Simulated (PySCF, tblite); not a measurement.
# C6H8GeO2S: geometry, infrared bands and NMR shifts

What infrared bands and NMR shifts should C6H8GeO2S (`c1csc([C@H]2C[O][GeH2][O]2)c1`) show?

Computed with tblite 0.8.0 and PySCF 2.14.0, with density-fitted response routines of our own, on a single molecule in the gas phase. Atoms are numbered from 0 throughout.

### Step 1. The starting structure

18 atoms, charge 0, multiplicity 1; geometry from: force field or distance geometry start.

Bonds of the start (Å): C0–C1 1.35, C1–S2 1.90, S2–C3 1.74, C3–C4 1.50, C4–C5 1.51, C5–O6 1.38, O6–Ge7 1.81, Ge7–O8 1.81, C3–C9 1.35, C9–C0 1.36, O8–C4 1.40, C0–H10 1.10, C1–H11 1.10, C4–H12 1.11, C5–H13 1.11, C5–H14 1.12, Ge7–H15 1.55, Ge7–H16 1.53, C9–H17 1.10.

### Step 2. Geometry optimisation with GFN2-xTB

Job settings and geometry (Å):

```
{"job": {"kind": "relax", "xc": "GFN2-xTB", "basis": "xTB"}, "charge": 0, "multiplicity": 1}
C      2.943400     0.844800    -0.145300
C      3.242400    -0.206500     0.651300
S      1.608900    -1.044900     1.147200
C      0.771400     0.150100     0.197100
C     -0.728600     0.162900     0.078900
C     -1.229900    -0.952000    -0.812800
O     -2.597900    -0.803600    -0.937500
Ge    -3.032100    -0.232500     0.719500
O     -1.341100    -0.030300     1.327800
C      1.616600     1.034200    -0.381700
H      3.719000     1.498300    -0.565400
H      4.262900    -0.500500     0.954000
H     -1.106000     1.136300    -0.292600
H     -0.948800    -1.940100    -0.399600
H     -0.834600    -0.843400    -1.856700
H     -3.743800     1.134500     0.551400
H     -3.847000    -1.250400     1.524100
H      1.236300     1.849400    -1.020600
```

The run is started by

```console
> OMP_NUM_THREADS=1 python probes_run.py task.json out
```

One launch serves the whole session: the jobs run in the order shown.

**Question.** This job is followed by: GFN2-xTB harmonic vibrations, gas phase; GIAO PBE0/pcSseg-1 NMR shielding, non-relativistic, gas phase. Predict these results of the whole session: strongest single infrared mode (GFN2-xTB); zero-point energy (GFN2-xTB); ¹³C shifts against TMS (PBE0/pcSseg-1); ¹H shifts against TMS (PBE0/pcSseg-1); ³³S shifts against CS2 (PBE0/pcSseg-1); ¹⁷O shifts against H2O (PBE0/pcSseg-1); ⁷³Ge shifts against GeMe4 (PBE0/pcSseg-1).

The runs gave:

| quantity | value |
| --- | --- |
| strongest single infrared mode (GFN2-xTB) | 1957 cm⁻¹, 539 km/mol |
| zero-point energy (GFN2-xTB) | 76.5 kcal/mol |
| ¹³C shifts against TMS (PBE0/pcSseg-1) | 156.9, 135.5, 130.9, 130.0, 79.6, 78.1 ppm |
| ¹H shifts against TMS (PBE0/pcSseg-1) | 7.32, 7.20, 7.04, 5.85, 5.77, 5.15, 4.45, 3.87 ppm |
| ³³S shifts against CS2 (PBE0/pcSseg-1) | 217 ppm |
| ¹⁷O shifts against H2O (PBE0/pcSseg-1) | 72.8, 46.3 ppm |
| ⁷³Ge shifts against GeMe4 (PBE0/pcSseg-1) | 69 ppm |

The optimisation took 81 steps and gained 0.933 eV; among the close pairs (by a distance rule), C1–S2 changed most, from 1.902 to 1.719 Å. No mode is imaginary among the 48: a minimum at this level. The strongest single mode, at 1957 cm⁻¹, moves mainly H15 and H16. Unscaled tight-binding wavenumbers are off by several per cent, some by more. Its intensities can rank the bands wrongly. At PBE0/pcSseg-1: The widest tensor belongs to S2: span 276 ppm, with a paramagnetic part of -771 ppm. NICS(1)zz of -26 ppm above the planar ring from C0 marks a diatropic (aromatic) ring current. Spin-orbit coupling is left out, which matters for shieldings and couplings at and beside the heavy atoms.

Wall-clock with 18 atoms in the input: PBE0/pcSseg-1 NMR shielding in PySCF, 1.8 min, on one thread of Arm Neoverse N1. The hosts were shared with other jobs, which can slow a run.
